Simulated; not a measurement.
**CrCu3Ni: one candidate structure**

Where does CrCu3Ni go from the start given, cubic perovskite type (Pm-3m, No. 221)?

Method: DFT PBE, scalar-relativistic, plane waves, PAW.

## (1) The structure to begin with

It takes space group Pm-3m (No. 221, cubic). The conventional cell has a = 3.841 Å, b = 3.841 Å, c = 3.841 Å, α = 90.00°, β = 90.00°, γ = 90.00°. Around Cr (site symmetry m-3m) lie 12 Cu at 2.72 Å. Cu (site symmetry 4/mmm) has 2 Ni at 1.92 Å as nearest neighbours. Ni (site symmetry m-3m) is surrounded by 6 Cu at 1.92 Å.

Structure file:

```xyz
5
Lattice="3.8411 0.0000 0.0000 0.0000 3.8411 0.0000 0.0000 0.0000 3.8411" Properties=species:S:1:pos:R:3 pbc="T T T"
Cr    0.0000    0.0000    0.0000
Cu    0.0000    1.9206    1.9206
Cu    1.9206    0.0000    1.9206
Cu    1.9206    1.9206    0.0000
Ni    1.9206    1.9206    1.9206
```

## (2) Quick check of gap, pressure and forces

Contents of input.yaml:

```yaml
crystal:
  lattice:
    - [3.8411307188, 0.0, 0.0]
    - [0.0, 3.8411307188, 0.0]
    - [0.0, 0.0, 3.8411307188]
  atoms:
    - { symbol: Cr, position: [0.0, 0.0, 0.0], spin: 3.0 }
    - { symbol: Cu, position: [0.0, 0.5, 0.5] }
    - { symbol: Cu, position: [0.5, 0.0, 0.5] }
    - { symbol: Cu, position: [0.5, 0.5, 0.0] }
    - { symbol: Ni, position: [0.5, 0.5, 0.5], spin: 2.0 }
basis:
  ecutwfc: 420
kpoints:
  mp_grid: { grid: [6, 6, 6] }
hamiltonian:
  xc: pbe
scf:
  occupations: { method: gaussian, width: 0.1 }
  lower_state_search: "off"
output:
  forces: true
  stress: true
  eigenvalues: true
  populations: true
magnetization:
  spin_polarized: true
```

Run with:

```sh
$ dft run input.yaml --threads 1 --pin off --max-ram 2560MiB --backend cpu --events-out ev --progress --plain --runs-dir out
```

What it wrote (excerpt; [...] marks lines left out):

```text
Warning: RAYON_NUM_THREADS=1 ignored (pool sized by the plan → 1); use --threads N
[...]
Pseudopotentials: kind: paw
Pseudopotential: Cr, paw, valence charge 14, recommended cutoff 420 eV (normal), Cr.paw
Pseudopotential: Cu, paw, valence charge 19, recommended cutoff 420 eV (normal), Cu.paw
Pseudopotential: Ni, paw, valence charge 18, recommended cutoff 420 eV (normal), Ni.paw
Functional definition: PBE
[...]
Crystal: 5 atoms, lattice volume = 56.673 Å³
Basis set: ecut = 420 eV, 1141 PW (Γ), exchange–correlation on 54×54×54 points (8 copies of the dense FFT grid, shifted against one another)
Bands: 57, of which v1, the nominal top of the filled ones, is band 45 counted from 1 (44 counted from 0)
Symmetry: 48 space group operations
Space group: Pm-3m (ITA 221), of the structure as read, at distance tolerance 3.8e-5 Å
Magnetic group: BNS 221.92 (UNI 1594), of the structure as read, at distance tolerance 3.8e-5 Å
k-points: 20 of 216
[...]
Starting moments: Σ|m| = 5 μB on 2 of 5 sites
[...]
SCF iter   1: F=—  HF=-29093.877332 eV  |F-HF|=—  |Δ(HF+E_count)|=         —  Δρ=2.57e-1 (↑1.85e-1 ↓2.57e-1)  dr2=7.65e1  dr2_m=8.43e0  M=1.822 μB ∫|m|=1.953 μB  β_m=0.30  ethr=3.10e-3  ⟨swp⟩=5.4  Hψ=7903  notcnv=0  defer=14
[...]
spin=Collinear: Kerker preconditioning applied to the charge; magnetization (m = ρ↑ − ρ↓) channel mixes plain (no charge-response kernel on spin).
[...]
SCF converged after 19 iterations
Magnetization: 4.3791 μB (46.6896 up, 42.3104 down)
Absolute magnetization: 4.5116 μB (∫|ρ↑−ρ↓|, with the PAW one-centre terms)
Spin contamination: 0.1622 ħ² per cell (⟨S²⟩ above its minimum at these occupations)
Per-site moments (μB) at R_I (Å): [(3.467017259882785, 1.1203869512085682), (0.07744868744082156, 0.7922332107525001), (0.07744868744082224, 0.7922332107525001), (0.07744868744082167, 0.7922332107525001), (0.32540597348673816, 0.7922332107525001)]
Free energy (F): -29083.888400 eV
[...]
E sigma→0 (E₀):  -29083.880051 eV
Entropy (-TS):   -0.016698 eV (-3.340 meV/atom)
Fermi energy:    18.266286 eV
[...]
--- Forces (eV/Å), atoms counted from 1 ---
  atom   1  Cr    -0.00000000     0.00000000     0.00000000
  atom   2  Cu     0.00000000    -0.00000000     0.00000000
  atom   3  Cu     0.00000000    -0.00000000     0.00000000
  atom   4  Cu     0.00000000    -0.00000000     0.00000000
  atom   5  Ni     0.00000000    -0.00000000     0.00000000
[...]
--- Stress (GPa, compression-positive) ---
       76.509867       0.000000       0.000000
        0.000000      76.509867       0.000000
        0.000000       0.000000      76.509867
  P = ⅓ Tr σ = 76.5099 GPa (765.099 kbar)
--- Band table (eV; the first three rows and the last of 40) ---
[...]
--- Löwdin populations: 5 sites ---
  site symbol       q [e]    m [muB]
     0     Cr     13.8744     3.9834
     1     Cu     18.7792     0.0354
     2     Cu     18.7792     0.0354
     3     Cu     18.7792     0.0354
     4     Ni     18.0636     0.2637
  spilling = 0.008139 (of n_electrons = 89.000000)
```

It took 17 s on 1 thread of Arm Neoverse V1, shared host; peak memory 0.41 GiB.

Site by site:

```
atom  moment in the atom's sphere (μB)  Löwdin electrons
 Cr1                              3.47             13.87
 Cu2                              0.08             18.78
 Cu3                              0.08             18.78
 Cu4                              0.08             18.78
 Ni5                              0.33             18.06
```

The Löwdin counts miss 0.72 of the 89 electrons, which the atomic orbitals do not span, so they are no charges.

From the probe: pressure 76.5 GPa, largest force 0.00 eV/Å, gap on this mesh none (metal). With stress or forces this large, a rough relaxation on a coarse mesh goes ahead of the careful one.

## (3) A loose first relaxation

Contents of input.yaml:

```yaml
crystal:
  lattice:
    - [3.8411307188, 0.0, 0.0]
    - [0.0, 3.8411307188, 0.0]
    - [0.0, 0.0, 3.8411307188]
  atoms:
    - { symbol: Cr, position: [0.0, 0.0, 0.0], spin: 3.81 }
    - { symbol: Cu, position: [0.0, 0.5, 0.5] }
    - { symbol: Cu, position: [0.5, 0.0, 0.5] }
    - { symbol: Cu, position: [0.5, 0.5, 0.0] }
    - { symbol: Ni, position: [0.5, 0.5, 0.5], spin: 0.36 }
basis:
  ecutwfc: 420
kpoints:
  mp_grid: { grid: [4, 4, 4] }
hamiltonian:
  xc: pbe
scf:
  occupations: { method: gaussian, width: 0.1 }
  lower_state_search: "off"
output:
  forces: true
  stress: true
  eigenvalues: true
  populations: true
magnetization:
  spin_polarized: true
relax:
  adjacent_minimum: "off"
  f_tol: 0.04
  max_steps: 70
  cell: { stress_tol: 0.4 }
```

Run with:

```sh
$ dft run input.yaml --threads 1 --pin off --max-ram 2560MiB --backend cpu --events-out ev --progress --plain --runs-dir out
```

What it wrote:

```text
Warning: RAYON_NUM_THREADS=1 ignored (pool sized by the plan → 1); use --threads N
Engine: dft, aarch64-unknown-linux-gnu
[... 5 set-up lines as earlier in the session ...]
  parameter kappa = 0.804
  parameter beta = 0.06672455060314922
  exchange = pbe_x(kappa = kappa, mu = beta*pi^2/3)
  correlation = pbe_c(beta = beta)
Crystal: 5 atoms, lattice volume = 56.673 Å³
Basis set: ecut = 420 eV, 1141 PW (Γ), exchange–correlation on 54×54×54 points (8 copies of the dense FFT grid, shifted against one another)
Bands: 56, of which v1, the nominal top of the filled ones, is band 45 counted from 1 (44 counted from 0)
[... 2 set-up lines as earlier in the session ...]
Magnetic group: BNS 221.92 (UNI 1594), of the structure as read, at distance tolerance 3.8e-5 Å
k-points: 10 of 64
Non-local potential: Cr, projectors of the file, l = 0: 3, l = 1: 2, l = 2: 3, l = 3: 1
Non-local potential: Cu, projectors of the file, l = 0: 3, l = 1: 2, l = 2: 3, l = 3: 1
Non-local potential: Ni, projectors of the file, l = 0: 3, l = 1: 2, l = 2: 3, l = 3: 1
PAW form: soft (Blöchl's): semilocal exchange-correlation on the pseudo side does not see the compensation charge
PAW one-centre angular grid: Cr, 590 points (default); XC on 64 Gauss nodes
PAW one-centre angular grid: Cu, 590 points (default); XC on 64 Gauss nodes
PAW one-centre angular grid: Ni, 590 points (default); XC on 64 Gauss nodes
Initial density: superposition of atomic densities (chi_scale 0.1, normalization cell)
Starting moments: Σ|m| = 4.17 μB on 2 of 5 sites
Initial wavefunctions: pseudopotential atomic-orbital guess
Functional: x = pbe(κ = 0.804, μ = 0.2195149727645171), c = pbe(β = 0.06672455060314922)
SCF iter   1: F=—  HF=-29093.953235 eV  |F-HF|=—  |Δ(HF+E_count)|=         —  Δρ=2.36e-1 (↑2.36e-1 ↓1.77e-1)  dr2=7.13e1  dr2_m=5.37e0  M=2.152 μB ∫|m|=2.294 μB  β_m=0.30  ethr=3.10e-3  ⟨swp⟩=5.4  Hψ=3797  notcnv=0  defer=3
preconditioner: auto → Kerker (q_TF=auto, 2.941 Å⁻¹)  [metal: Δε(μ)=0.015 eV  Ē_g=9.686 eV  σ=0.100 eV  W_gap=0.09  n_scr=26 (ndim 8)  ℏωp=34.5 eV  f_vac=0.000  D(μ)=3.72/eV (n_scr^D=32)]
spin=Collinear: Kerker preconditioning applied to the charge; magnetization (m = ρ↑ − ρ↓) channel mixes plain (no charge-response kernel on spin).
SCF iter   2: F=—  HF=-29085.422629 eV  |F-HF|=—  |Δ(HF+E_count)|=    8.53e0  Δρ=6.05e-2 (↑4.44e-2 ↓6.05e-2)  dr2=2.93e0  dr2_m=2.43e-1  M=4.473 μB ∫|m|=4.482 μB  β_m=1.00  ethr=3.10e-3  ⟨swp⟩=3.8  Hψ=2571  notcnv=0  defer=77
SCF iter   3: F=—  HF=-29084.713057 eV  |F-HF|=—  |Δ(HF+E_count)|=   7.10e-1  Δρ=4.51e-2 (↑4.51e-2 ↓4.51e-2)  dr2=5.53e0  dr2_m=2.72e-1  M=3.783 μB ∫|m|=3.839 μB  β_m=0.30  ethr=3.10e-3  ⟨swp⟩=2.4  Hψ=1993  notcnv=0  defer=80
SCF iter   4: F=—  HF=-29083.954540 eV  |F-HF|=—  |Δ(HF+E_count)|=   7.59e-1  Δρ=2.89e-2 (↑2.83e-2 ↓2.89e-2)  dr2=8.99e-1  dr2_m=5.65e-2  M=4.532 μB ∫|m|=4.572 μB  β_m=1.00  ethr=3.10e-3  ⟨swp⟩=2.1  Hψ=1402  notcnv=0  defer=85
SCF iter   5: F=—  HF=-29083.786731 eV  |F-HF|=—  |Δ(HF+E_count)|=   1.68e-1  Δρ=3.32e-2 (↑1.89e-2 ↓3.32e-2)  dr2=1.07e0  dr2_m=4.37e-2  M=4.608 μB ∫|m|=4.683 μB  β_m=1.00  ethr=1.01e-3  ⟨swp⟩=2.9  Hψ=2136  notcnv=0  defer=82
SCF iter   6: F=—  HF=-29083.787090 eV  |F-HF|=—  |Δ(HF+E_count)|=   3.59e-4  Δρ=1.96e-2 (↑1.96e-2 ↓1.84e-2)  dr2=5.68e-1  dr2_m=9.19e-4  M=4.602 μB ∫|m|=4.692 μB  β_m=0.30  ethr=1.01e-3  ⟨swp⟩=2.0  Hψ=1308  notcnv=0  defer=78
SCF iter   7: F=—  HF=-29083.840128 eV  |F-HF|=—  |Δ(HF+E_count)|=   5.30e-2  Δρ=7.92e-3 (↑7.62e-3 ↓7.92e-3)  dr2=5.63e-2  dr2_m=1.13e-2  M=4.528 μB ∫|m|=4.610 μB  β_m=0.30  ethr=6.38e-4  ⟨swp⟩=2.0  Hψ=1189  notcnv=0  defer=78
Mixer restart at iter 7: flushing history
spin-set hold released at iteration 7 (site moments contracting): the magnetisation degrees of freedom join the quasi-Newton model from the next iteration; the mixer history was flushed
SCF iter   8: F=—  HF=-29083.849573 eV  |F-HF|=—  |Δ(HF+E_count)|=   9.44e-3  Δρ=6.35e-3 (↑6.35e-3 ↓4.22e-3)  dr2=4.21e-2  dr2_m=9.92e-4  M=4.565 μB ∫|m|=4.653 μB  β_m=0.51  ethr=6.32e-5  ⟨swp⟩=2.0  Hψ=1349  notcnv=0  defer=78
SCF iter   9: F=—  HF=-29083.855789 eV  |F-HF|=—  |Δ(HF+E_count)|=   6.22e-3  Δρ=6.43e-3 (↑2.63e-3 ↓6.43e-3)  dr2=3.04e-2  dr2_m=3.77e-3  M=4.538 μB ∫|m|=4.626 μB  β_m=0.56  ethr=4.73e-5  ⟨swp⟩=2.0  Hψ=1440  notcnv=0  defer=78
SCF iter  10: F=—  HF=-29083.854118 eV  |F-HF|=—  |Δ(HF+E_count)|=   1.67e-3  Δρ=2.61e-3 (↑2.61e-3 ↓2.55e-3)  dr2=1.07e-2  dr2_m=5.38e-4  M=4.571 μB ∫|m|=4.662 μB  β_m=0.45  ethr=3.41e-5  ⟨swp⟩=2.0  Hψ=1937  notcnv=0  defer=81
SCF iter  11: F=—  HF=-29083.852447 eV  |F-HF|=—  |Δ(HF+E_count)|=   1.67e-3  Δρ=1.27e-3 (↑1.10e-3 ↓1.27e-3)  dr2=2.47e-3  dr2_m=5.53e-5  M=4.568 μB ∫|m|=4.660 μB  β_m=0.66  ethr=1.20e-5  ⟨swp⟩=2.0  Hψ=1472  notcnv=0  defer=81
SCF iter  12: F=—  HF=-29083.852971 eV  |F-HF|=—  |Δ(HF+E_count)|=   5.25e-4  Δρ=5.15e-4 (↑5.15e-4 ↓4.16e-4)  dr2=4.13e-4  dr2_m=1.43e-5  M=4.574 μB ∫|m|=4.667 μB  β_m=0.67  ethr=2.78e-6  ⟨swp⟩=2.0  Hψ=1468  notcnv=0  defer=81
SCF iter  13: F=—  HF=-29083.852979 eV  |F-HF|=—  |Δ(HF+E_count)|=   7.18e-6  Δρ=7.12e-4 (↑2.11e-4 ↓7.12e-4)  dr2=2.41e-4  dr2_m=4.41e-5  M=4.580 μB ∫|m|=4.673 μB  β_m=0.72  ethr=4.65e-7  ⟨swp⟩=2.0  Hψ=1556  notcnv=0  defer=81
SCF iter  14: F=—  HF=-29083.853001 eV  |F-HF|=—  |Δ(HF+E_count)|=   2.22e-5  Δρ=8.94e-4 (↑3.03e-4 ↓8.94e-4)  dr2=5.44e-4  dr2_m=5.09e-5  M=4.583 μB ∫|m|=4.677 μB  β_m=0.86  ethr=2.70e-7  ⟨swp⟩=2.1  Hψ=1426  notcnv=0  defer=81
SCF iter  15: F=—  HF=-29083.852970 eV  |F-HF|=—  |Δ(HF+E_count)|=   3.03e-5  Δρ=1.53e-4 (↑4.80e-5 ↓1.53e-4)  dr2=1.43e-5  dr2_m=1.96e-6  M=4.582 μB ∫|m|=4.676 μB  β_m=0.93  ethr=2.70e-7  ⟨swp⟩=2.0  Hψ=1430  notcnv=0  defer=81
SCF iter  16: F=—  HF=-29083.852762 eV  |F-HF|=—  |Δ(HF+E_count)|=   2.08e-4  Δρ=4.71e-5 (↑1.94e-5 ↓4.71e-5)  dr2=1.90e-6  dr2_m=2.08e-7  M=4.582 μB ∫|m|=4.676 μB  β_m=0.97  ethr=1.61e-8  ⟨swp⟩=2.0  Hψ=1500  notcnv=0  defer=81
SCF iter  17: F=—  HF=-29083.852762 eV  |F-HF|=—  |Δ(HF+E_count)|=   6.02e-8  Δρ=2.53e-5 (↑1.18e-5 ↓2.53e-5)  dr2=5.75e-7  dr2_m=2.68e-8  M=4.582 μB ∫|m|=4.676 μB  β_m=0.84  ethr=2.14e-9  ⟨swp⟩=1.0  Hψ=1037  notcnv=0  defer=81
SCF iter  18: F=-29083.852762 eV  HF=-29083.852762 eV  |F-HF|=1.54e-8  |Δ(HF+E_count)|=   4.60e-8  Δρ=2.91e-6 (↑2.30e-6 ↓2.91e-6)  dr2=1.70e-8  dr2_m=8.66e-10  M=4.582 μB ∫|m|=4.676 μB  ethr=1.12e-10  ⟨swp⟩=9.2  Hψ=5124  notcnv=0
SCF 1 converged in 18 iterations: F = -29083.852762 eV  dr2 = 1.70e-8
relax step   1: F+E_penalty+E_count = -29083.85276233 eV  Δ(F+E_penalty+E_count) = +0.000e0 eV  max|allowed force component| = 3.492e-28 eV/Å  Δτ_max = 0.0000 Å  P = +76.576 GPa  Ω = 56.673 Å³  (18 SCF iters, dr2 threshold 1.00e-7 eV, accepted)
[... from here on, the SCF cycles and remarks between the steps are left out ...]
relax step   2: F+E_penalty+E_count = -29086.71764405 eV  Δ(F+E_penalty+E_count) = -2.865e0 eV  max|allowed force component| = 2.167e-29 eV/Å  Δτ_max = 0.0000 Å  P = +33.835 GPa  Ω = 65.372 Å³  energy of the carried Pulay correction = -6.973e-3 eV  (12 SCF iters, dr2 threshold 5.00e-7 eV, accepted)
relax step   3: F+E_penalty+E_count = -29087.85820923 eV  Δ(F+E_penalty+E_count) = -1.141e0 eV  max|allowed force component| = 1.142e-28 eV/Å  Δτ_max = 0.0000 Å  P = +8.924 GPa  Ω = 74.376 Å³  energy of the carried Pulay correction = -1.322e-2 eV  (13 SCF iters, dr2 threshold 5.00e-7 eV, accepted)
relax step   4: F+E_penalty+E_count = -29087.95689091 eV  Δ(F+E_penalty+E_count) = -9.868e-2 eV  max|allowed force component| = 7.151e-30 eV/Å  Δτ_max = 0.0000 Å  P = -3.048 GPa  Ω = 80.261 Å³  energy of the carried Pulay correction = -1.687e-2 eV  (14 SCF iters, dr2 threshold 5.00e-7 eV, accepted)
relax step   5: F+E_penalty+E_count = -29087.97293957 eV  Δ(F+E_penalty+E_count) = -1.605e-2 eV  max|allowed force component| = 2.453e-29 eV/Å  Δτ_max = 0.0000 Å  P = +0.011 GPa  Ω = 78.676 Å³  energy of the carried Pulay correction = -1.592e-2 eV  (12 SCF iters, dr2 threshold 5.00e-7 eV, accepted)
relax step   6: F+E_penalty+E_count = -29088.15640323 eV  Δ(F+E_penalty+E_count) = -1.835e-1 eV  max|allowed force component| = 1.643e-29 eV/Å  Δτ_max = 0.0000 Å  P = +4.824 GPa  Ω = 78.676 Å³  stress off target by 4.82e0 GPa  SCF on the basis re-selected at this cell (its energy is not comparable with the rows above)  (14 SCF iters)
relax step   7: F+E_penalty+E_count = -29088.20599621 eV  Δ(F+E_penalty+E_count) = -4.959e-2 eV  max|allowed force component| = 1.356e-28 eV/Å  Δτ_max = 0.0000 Å  P = +1.857 GPa  Ω = 81.152 Å³  energy of the carried Pulay correction = -1.356e-3 eV  (14 SCF iters, dr2 threshold 5.00e-7 eV, accepted)
relax step   8: F+E_penalty+E_count = -29088.21491936 eV  Δ(F+E_penalty+E_count) = -8.923e-3 eV  max|allowed force component| = 3.208e-29 eV/Å  Δτ_max = 0.0000 Å  P = +0.172 GPa  Ω = 82.782 Å³  energy of the carried Pulay correction = -2.591e-3 eV  (11 SCF iters, dr2 threshold 5.00e-7 eV, accepted)
relax step   9: F+E_penalty+E_count = -29088.21657016 eV  Δ(F+E_penalty+E_count) = -1.651e-3 eV  max|allowed force component| = 2.835e-29 eV/Å  Δτ_max = 0.0000 Å  P = +0.107 GPa  Ω = 82.782 Å³  stress off target by 1.07e-1 GPa  SCF on the basis re-selected at this cell (its energy is not comparable with the rows above)  (9 SCF iters)
basis re-selected at this cell: Δ(F+E_penalty+E_count) = -1.651e-3 eV, ΔP = -0.065 GPa vs the last step (what re-selecting the basis moved, of the pressure what is left beyond the Pulay correction that the steps carried, after the strain that the cell walked since its last selection, with what the two solves' SCF thresholds leave and, on support functions, any second-order correction that the steps lacked; it is no measure of the basis error at this ecutwfc). This SCF's stress stands 1.07e-1 GPa from its target on what of the cell is left free (relax.cell.stress_tol is 4.00e-1 GPa) and its largest allowed force component is 2.83e-29 eV/Å (relax.f_tol is 4.00e-2 eV/Å): within both
SCF converged after 9 iterations
Magnetization: 4.8594 μB (46.9297 up, 42.0703 down)
Absolute magnetization: 5.0751 μB (∫|ρ↑−ρ↓|, with the PAW one-centre terms)
Spin contamination: 0.1159 ħ² per cell (⟨S²⟩ above its minimum at these occupations)
Per-site moments (μB) at R_I (Å): [(4.021671076294285, 1.2712213460449981), (0.04513848631137584, 0.8988892341775092), (0.045138486311376264, 0.898889234177509), (0.04513848631137601, 0.898889234177509), (0.41397617813548643, 0.898889234177509)]
Free energy (F): -29088.216570 eV
Harris-Foulkes:  -29088.216570 eV  (|F-HF|=6.98e-10)
Internal energy: -29088.204328 eV  (E = F + TS)
E sigma→0 (E₀):  -29088.210449 eV
Entropy (-TS):   -0.012242 eV (-2.448 meV/atom)
Fermi energy:    11.068839 eV
--- Per-component energies (eV) ---
  E_band       = -2018.794152
  E_kinetic    = 1522.376443
  E_local      = -21472.016806  (includes V_loc(G=0)·N_el)
  E_nonlocal   = 1904.316472
  E_hartree    = 9399.469533
  E_xc         = -485.111396
  E_vxc        = -623.142884  (∫ρ·V_xc dr)
  E_paw        = -7830.478363  (= ΣΔE_a)
  E_vpaw       = -2149.270822  (= ΣTr[D̂ρ^β])
  E_aug_tail   = 0.001675  (compensation charges beyond the density's cutoff)
  E_ewald      = -12126.761886
  E_smearing   = -0.012242  (= −TS)
  E_closure    = -0.000000  (closes the sum)
  Σ components = -29088.216570   (vs F -29088.216570, Δ=0.00e0)
--- Forces (eV/Å), atoms counted from 1 ---
  atom   1  Cr     0.00000000    -0.00000000    -0.00000000
  atom   2  Cu    -0.00000000    -0.00000000    -0.00000000
  atom   3  Cu    -0.00000000     0.00000000    -0.00000000
  atom   4  Cu     0.00000000    -0.00000000     0.00000000
  atom   5  Ni     0.00000000     0.00000000     0.00000000
  max |Σ_I F_I| component: 3.34e-29 eV/Å
--- Stress (GPa, compression-positive) ---
        0.106740       0.000000       0.000000
        0.000000       0.106740       0.000000
        0.000000       0.000000       0.106740
  P = ⅓ Tr σ = 0.1067 GPa (1.067 kbar)
--- Band table (eV; the first three rows and the last of 20) ---
  k-point 0 ↑: bands = ["-100.9892", "-100.9883", "-100.9883", "-91.8674", "-61.3502", "-58.5306", "-58.5306", "-58.5306", "-58.2908", "-58.2908", "-58.2908", "-58.2900", "-58.2900", "-58.2900", "-52.2877", "-52.2877", "-52.2877", "-32.7266", "-32.7266", "-32.7266", "3.7993", "7.1419", "7.1419", "7.2605", "7.2605", "7.2605", "7.4305", "8.1128", "8.1128", "8.8807", "8.8807", "8.8807", "9.3274", "9.3274", "9.3274", "9.4751", "10.0466", "10.0466", "10.6105", "10.6105", "10.6105", "10.7310", "10.7310", "10.7310", "11.0124", "11.0124", "11.5857", "11.5857", "11.5857", "15.0636", "15.8277", "15.8277", "19.1072", "19.1072", "19.1072", "19.5669"]
[... 3 lines left out ...]
--- Relaxed structure (7 steps of the walk, 7 accepted, 2 SCFs on fresh bases) ---
  F+E_penalty+E_count = -29088.21657016 eV   max|allowed force component| = 2.835e-29 eV/Å   (the final SCF, on the basis selected at the relaxed cell)
  cell:  # Å, volume = 82.7821 Å³
    - [4.358250832375802, 2.7544810558788277e-33, 5.7777898331617076e-34]
    - [3.524853033633723e-33, 4.358250832375801, 2.8888949165808538e-34]
    - [-6.419766481290782e-35, 2.8888949165808538e-34, 4.358250832375801]
  atoms:
    - { symbol: Cr, position: [3.9242641819761907e-33, -3.14208546086546e-34, -1.5376162893601358e-34] }
    - { symbol: Cu, position: [-4.432346086285352e-33, 0.5, 0.5] }
    - { symbol: Cu, position: [0.5, -1.8050278179468183e-34, 0.5] }
    - { symbol: Cu, position: [0.5, 0.5, -8.690874678988985e-35] }
    - { symbol: Ni, position: [0.5, 0.5, 0.5] }
--- Löwdin populations: 5 sites ---
  site symbol       q [e]    m [muB]
     0     Cr     13.6804     4.4576
     1     Cu     18.8674     0.0083
     2     Cu     18.8674     0.0083
     3     Cu     18.8674     0.0083
     4     Ni     18.0325     0.3690
  spilling = 0.007695 (of n_electrons = 89.000000)
```

Run time: 69 s. Hardware: 1 thread of Arm Neoverse V1, shared host; peak memory 0.43 GiB.

The steps of the relaxation:

| step | energy from step 1 (eV/cell) | largest force component (eV/Å) | pressure (GPa) | volume (Å³) |
| --- | --- | --- | --- | --- |
| 1 | 0.0000 | 0.0000 | 76.58 | 56.67 |
| 2 | -2.8649 | 0.0000 | 33.84 | 65.37 |
| 3 | -4.0054 | 0.0000 | 8.92 | 74.38 |
| 4 | -4.1041 | 0.0000 | -3.05 | 80.26 |
| 5 | -4.1202 | 0.0000 | 0.01 | 78.68 |
| 6 | -4.3036 | 0.0000 | 4.82 | 78.68 |
| 7 | -4.3532 | 0.0000 | 1.86 | 81.15 |
| 8 | -4.3622 | 0.0000 | 0.17 | 82.78 |
| 9 | -4.3638 | 0.0000 | 0.11 | 82.78 |

Step 1 is the start. Steps 6, 9 each repeat the geometry before them on a plane-wave basis chosen anew, so the energy can jump there without any move.

|  | before | after | change |
| --- | --- | --- | --- |
| a (Å) | 3.841 | 4.358 | +13.5 % |
| b (Å) | 3.841 | 4.358 | +13.5 % |
| c (Å) | 3.841 | 4.358 | +13.5 % |
| volume (Å³/atom) | 11.33 | 16.56 | +46.1 % |
| shortest distance (Å) | 1.921 | 2.179 | +13.5 % |
| space group (0.01 Å) | Pm-3m | Pm-3m | same |

Forces and stress were held to the start's 48 operations: a distortion of lower symmetry was not tested.

By site:

```
atom  moment in the atom's sphere (μB)  Löwdin electrons
 Cr1                              4.02             13.68
 Cu2                              0.05             18.87
 Cu3                              0.05             18.87
 Cu4                              0.05             18.87
 Ni5                              0.41             18.03
```

The Löwdin counts miss 0.68 of the 89 electrons, which the atomic orbitals do not span, so they are no charges.

(Part 1 of 2 ends here.)
